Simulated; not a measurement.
# C2H6FNOSi: molecular dynamics, part 2 of 2

Purpose: to follow the molecule's vibrations and see whether its bonds hold. The start is relaxed first. Runs: 206 steps of 0.5 fs at constant energy (fourth-order Milne integrator), with velocities drawn for 400 K; 360 steps of 0.5 fs at constant energy, with velocities drawn for 400 K. SMILES of the start: FC1OCN1[SiH3].

RKS r2SCANh-D4/STO-3G.

## Step 8: The log goes on: dynamics from the last frame of an earlier run

Output, continued, cut to the lines that bear on the results:

```text
md step    79: t =    39.50 fs  T =   197.2 K  F+E_penalty+E_count = -16094.18091801 eV  E_kin = 0.254941 eV  conserved = -16093.92597669 eV  (19 SCF iters)
[...]
md step   105: t =    52.50 fs  T =   300.7 K  F+E_penalty+E_count = -16094.31666488 eV  E_kin = 0.388647 eV  conserved = -16093.92801788 eV  (20 SCF iters)
[...]
md step   131: t =    65.50 fs  T =   286.5 K  F+E_penalty+E_count = -16094.29733641 eV  E_kin = 0.370341 eV  conserved = -16093.92699580 eV  (20 SCF iters)
[...]
md step   157: t =    78.50 fs  T =   313.5 K  F+E_penalty+E_count = -16094.33189254 eV  E_kin = 0.405207 eV  conserved = -16093.92668549 eV  (20 SCF iters)
[...]
md step   182: t =    91.00 fs  T =   392.3 K  F+E_penalty+E_count = -16094.43485880 eV  E_kin = 0.507129 eV  conserved = -16093.92772970 eV  (20 SCF iters)
md step   183: t =    91.50 fs  T =   389.6 K  F+E_penalty+E_count = -16094.43127150 eV  E_kin = 0.503613 eV  conserved = -16093.92765828 eV  (20 SCF iters)
```

## Step 9: The log goes on: dynamics from the last frame of an earlier run

Output, continued, cut to the lines that bear on the results:

```text
md step   184: t =    92.00 fs  T =   379.5 K  F+E_penalty+E_count = -16094.41802549 eV  E_kin = 0.490524 eV  conserved = -16093.92750173 eV  (20 SCF iters)
[...]
md step   205: t =   102.50 fs  T =   359.2 K  F+E_penalty+E_count = -16094.39173089 eV  E_kin = 0.464366 eV  conserved = -16093.92736477 eV  (20 SCF iters)
[...]
md step   226: t =   113.00 fs  T =   219.8 K  F+E_penalty+E_count = -16094.21073059 eV  E_kin = 0.284169 eV  conserved = -16093.92656148 eV  (20 SCF iters)
[...]
md step   247: t =   123.50 fs  T =   204.5 K  F+E_penalty+E_count = -16094.19068517 eV  E_kin = 0.264279 eV  conserved = -16093.92640609 eV  (20 SCF iters)
[...]
md step   359: t =   179.50 fs  T =   249.8 K  F+E_penalty+E_count = -16094.24926247 eV  E_kin = 0.322952 eV  conserved = -16093.92631038 eV  (20 SCF iters)
[...]
Atom 4 at     0.533394    -0.256718     0.172929 Å, force    -0.089496    -0.238351     1.576851 eV/Å
Atom 5 at     0.594397     0.416929    -1.511251 Å, force    -1.153576    -0.300711     0.920520 eV/Å
Atom 6 at     0.646832     1.137455     1.992742 Å, force     0.201001    -0.298761     0.295183 eV/Å
Atom 7 at    -0.105810    -2.202747     1.167565 Å, force     1.373384    -1.047482     0.880673 eV/Å
Atom 8 at    -1.174144    -1.715860    -0.072700 Å, force    -0.619511     0.783739     0.165897 eV/Å
Atom 9 at    -0.777206     0.522301    -2.020162 Å, force     0.511917     0.091507    -0.123843 eV/Å
Atom 10 at     1.197939     1.755393    -1.415009 Å, force    -0.061780    -0.814136    -0.171227 eV/Å
Atom 11 at     1.296394    -0.585094    -2.285410 Å, force     0.139541     0.355692    -0.082372 eV/Å
Dipole moment:     0.104122     0.016609    -0.292416 e Å
Checks for a lower state left out: stability, starts, cluster_reference, orbital_swaps, neighbouring_geometries, increment
```

Wall time 21 min (1 thread of Arm Neoverse V1, shared host); peak memory 0.12 GiB.

## Step 10: What the atoms did

The trajectory, every 26 steps (energies from step 0):

```csv
time (fs),T (K),potential energy change (meV/atom),total energy change (meV/atom)
0.0,400,0.0,0.00
13.0,412,-1.3,-0.06
26.0,390,0.9,-0.15
39.0,200,21.7,0.07
52.0,311,9.5,-0.11
65.0,279,13.1,0.04
78.0,349,5.4,-0.04
91.0,392,0.7,-0.08
104.0,354,4.9,-0.02
117.0,370,3.1,-0.11
130.0,351,5.2,-0.08
143.0,310,9.8,0.04
156.0,325,7.9,-0.10
169.0,229,18.5,0.10
180.0,274,13.5,-0.03
```

time (fs), T (K) and a bar:
```
      0.0        400 ##############################
      8.0        221 #####
     15.5        402 ##############################
     23.5        215 ####
     31.5        348 ######################
     39.0        200 ##
     47.0        360 ########################
     55.0        231 ######
     62.5        339 #####################
     70.5        237 #######
     78.5        313 ##################
     86.0        269 ###########
     94.0        314 ##################
    101.5        349 #######################
    109.5        187 
    117.5        356 ########################
    125.0        205 ###
    133.0        343 ######################
    141.0        346 ######################
    148.5        255 ##########
    156.5        339 #####################
    164.5        322 ###################
    172.0        312 #################
    180.0        274 ############
```

Maxima of the velocity power spectrum (cm⁻¹, relative height; resolution about 370 cm⁻¹): 420 (21), 740 (22), 1160 (100), 1670 (9), 3340 (27).

## Step 11: Snapshots as a file

Positions (Å) and forces (eV/Å):

```xyz
12
time_fs=22.5 T=225 dE=0.2252
F    -0.831    1.802    0.739   -1.168    0.511   -0.391
C    -0.090    0.768    1.221    1.639   -2.148   -0.482
O    -0.861   -0.417    1.777    0.223    1.008    0.845
C    -0.489   -1.222    0.596    1.073   -0.729    0.449
N     0.513   -0.191    0.157   -1.120    0.501    0.821
Si    0.637    0.312   -1.513    0.556    0.871    0.082
H     0.714    1.233    1.869   -0.263   -0.495    0.380
H     0.021   -2.225    0.739   -0.309    0.691    0.668
H    -1.416   -1.463    0.065   -0.579    0.270   -1.206
H    -0.451    1.019   -2.108   -0.719   -0.027   -0.167
H     1.669    1.322   -1.400    0.295   -0.383   -0.522
H     0.865   -0.923   -2.195    0.373   -0.069   -0.477
12
time_fs=45.0 T=279 dE=0.1567
F    -0.815    1.741    0.740   -1.791    1.988   -0.438
C    -0.086    0.738    1.247    1.726   -2.159   -1.324
O    -0.884   -0.390    1.829    0.506    0.409   -0.329
C    -0.500   -1.231    0.652    2.358   -0.243    1.613
N     0.430   -0.170    0.106   -0.203   -0.270    2.204
Si    0.675    0.349   -1.548   -0.183    0.031   -0.968
H     0.729    1.185    1.875    0.053   -0.254    0.632
H     0.000   -2.208    1.004   -0.280    1.150   -0.468
H    -1.354   -1.513    0.086   -1.823   -0.412   -1.528
H    -0.533    0.964   -2.096    0.364   -0.004    0.013
H     1.828    1.241   -1.732   -0.593   -0.217    0.512
H     0.966   -0.843   -2.313   -0.134   -0.019    0.081
12
time_fs=67.5 T=263 dE=0.1768
F    -0.871    1.778    0.780    0.104   -0.031   -0.241
C    -0.061    0.733    1.210    0.525   -0.837   -1.439
O    -0.862   -0.349    1.806   -0.312   -0.463   -0.415
C    -0.511   -1.260    0.655   -0.861    2.800   -0.701
N     0.492   -0.235    0.115   -0.402    0.222    1.798
Si    0.661    0.342   -1.552    0.686   -0.184   -0.588
H     0.749    1.159    1.854    0.081    0.050    0.410
H    -0.178   -2.175    1.129    0.845   -1.312   -0.295
H    -1.321   -1.420   -0.119   -0.032   -0.394    0.914
H    -0.513    0.968   -2.191    0.534   -0.151    0.400
H     1.842    1.192   -1.456   -0.676    0.326   -0.083
H     1.137   -0.747   -2.391   -0.493   -0.026    0.239
12
time_fs=90.0 T=374 dE=0.0324
F    -0.879    1.784    0.765    1.081   -0.937    0.295
C    -0.022    0.720    1.197   -0.874    0.773   -0.057
O    -0.847   -0.364    1.790   -0.084   -0.546   -0.366
C    -0.532   -1.218    0.582   -1.008    2.282   -0.913
N     0.513   -0.193    0.158    0.199   -1.037    0.376
Si    0.662    0.314   -1.518   -1.233   -0.231   -0.153
H     0.777    1.129    1.878   -0.289    0.232    0.117
H    -0.141   -2.197    0.884    0.090   -0.701   -0.130
H    -1.415   -1.278   -0.189    1.184   -0.365    1.465
H    -0.675    0.708   -1.929    0.230    0.132   -0.365
H     1.537    1.446   -1.525    0.376    0.067   -0.264
H     1.015   -0.871   -2.274    0.326    0.332   -0.004
12
time_fs=112.5 T=214 dE=0.2399
F    -0.824    1.744    0.706    0.532   -0.544    0.844
C    -0.044    0.703    1.287   -0.479    1.707    0.129
O    -0.871   -0.405    1.798    0.002    0.024    0.766
C    -0.554   -1.131    0.570    1.546   -1.714   -1.091
N     0.592   -0.152    0.238   -0.833   -0.801   -1.620
Si    0.618    0.311   -1.548    0.122   -0.154    1.329
H     0.636    1.092    2.109   -0.188    0.308   -0.492
H    -0.051   -2.182    0.625   -1.608    1.246    0.434
H    -1.480   -1.119   -0.076    0.622   -0.390   -0.221
H    -0.590    0.606   -2.253   -0.708   -0.155    0.173
H     1.362    1.514   -1.632    0.769    0.356   -0.138
H     1.195   -0.859   -2.157    0.223    0.117   -0.114
12
time_fs=135.0 T=347 dE=0.0676
F    -0.814    1.755    0.696    0.456   -0.399    0.179
C    -0.033    0.711    1.230   -0.332    0.956    0.801
O    -0.867   -0.383    1.754   -0.826    0.319    1.643
C    -0.549   -1.147    0.581    1.772   -2.886   -1.073
N     0.584   -0.220    0.229    0.510    0.617   -1.144
Si    0.610    0.328   -1.492   -0.042    0.044   -0.506
H     0.627    1.113    2.055    0.127    0.203   -0.416
H    -0.091   -2.202    0.701   -1.095    1.110    0.494
H    -1.408   -1.232   -0.105   -0.378    0.087   -0.597
H    -0.751    0.437   -1.958   -0.083    0.046   -0.122
H     1.309    1.556   -1.749   -0.018    0.302    0.509
H     1.299   -0.623   -2.325   -0.091   -0.400    0.231
12
time_fs=157.5 T=334 dE=0.0856
F    -0.786    1.761    0.687    0.023    0.205   -0.628
C    -0.014    0.721    1.174   -0.389   -0.947    0.718
O    -0.911   -0.342    1.745   -0.117    0.075   -0.229
C    -0.495   -1.230    0.634   -1.116    0.740   -1.302
N     0.566   -0.290    0.185    0.712    1.282    0.326
Si    0.582    0.365   -1.475    0.866    0.070   -0.067
H     0.698    1.158    1.923    0.240   -0.132    0.106
H    -0.216   -2.200    0.980    1.165   -1.611    0.932
H    -1.195   -1.454   -0.213   -0.802    0.437    0.511
H    -0.755    0.495   -2.063    0.492    0.085    0.089
H     1.347    1.598   -1.296   -0.655   -0.164   -0.291
H     1.443   -0.513   -2.240   -0.418   -0.040   -0.166
12
time_fs=180.0 T=274 dE=0.1624
F    -0.695    1.738    0.631   -1.033    1.298   -0.491
C    -0.055    0.700    1.233    0.582   -1.674   -0.754
O    -0.979   -0.349    1.774    0.360   -0.472   -1.098
C    -0.479   -1.308    0.703   -0.211    2.317   -1.119
N     0.533   -0.257    0.173   -0.089   -0.238    1.577
Si    0.594    0.417   -1.511   -1.154   -0.301    0.920
H     0.647    1.137    1.993    0.201   -0.299    0.295
H    -0.106   -2.203    1.168    1.373   -1.048    0.881
H    -1.174   -1.716   -0.073   -0.620    0.784    0.166
H    -0.777    0.522   -2.020    0.512    0.091   -0.124
H     1.198    1.755   -1.415   -0.062   -0.814   -0.171
H     1.296   -0.585   -2.285    0.140    0.356   -0.082
```

Reading of run 2. The temperature starts at 400 K and averages 301 K in the second half, where it ranges from 187 to 412 K. The total energy strays from its start by at most 0.18 meV/atom, 0.6 % of the mean kinetic energy, so a step of 0.5 fs is short enough over this time. No bond forms or breaks.

## Step 12: Summary of results

What follows sums up all 2 parts.

| quantity | value |
| --- | --- |
| relaxation of the start | 10 moves, 1.233 eV lower |
| run 1: length | 206 steps of 0.5 fs |
| run 1: temperature, first and last step | 400 and 205 K |
| run 1: temperature, second half | mean 191 K, from 79 to 300 K |
| run 1: potential energy, second half | +23 meV/atom from this run's first step |
| run 1: largest change of the total energy | 0.02 meV/atom |
| run 1: bonds formed or broken | 0 |
| run 2: length | 360 steps of 0.5 fs |
| run 2: temperature, first and last step | 400 and 274 K |
| run 2: temperature, second half | mean 301 K, from 187 to 412 K |
| run 2: potential energy, second half | +11 meV/atom from this run's first step |
| run 2: largest change of the total energy | 0.18 meV/atom |
| run 2: bonds formed or broken | 0 |

What this shows: Mean temperatures of the second halves: 191 K, 301 K. No bond formed or broke in any run. Averages from a run of 180 fs with 12 atoms are rough. The nuclei move classically, without zero-point motion, which matters most for hydrogen. In so small a basis the energies are only a sketch.
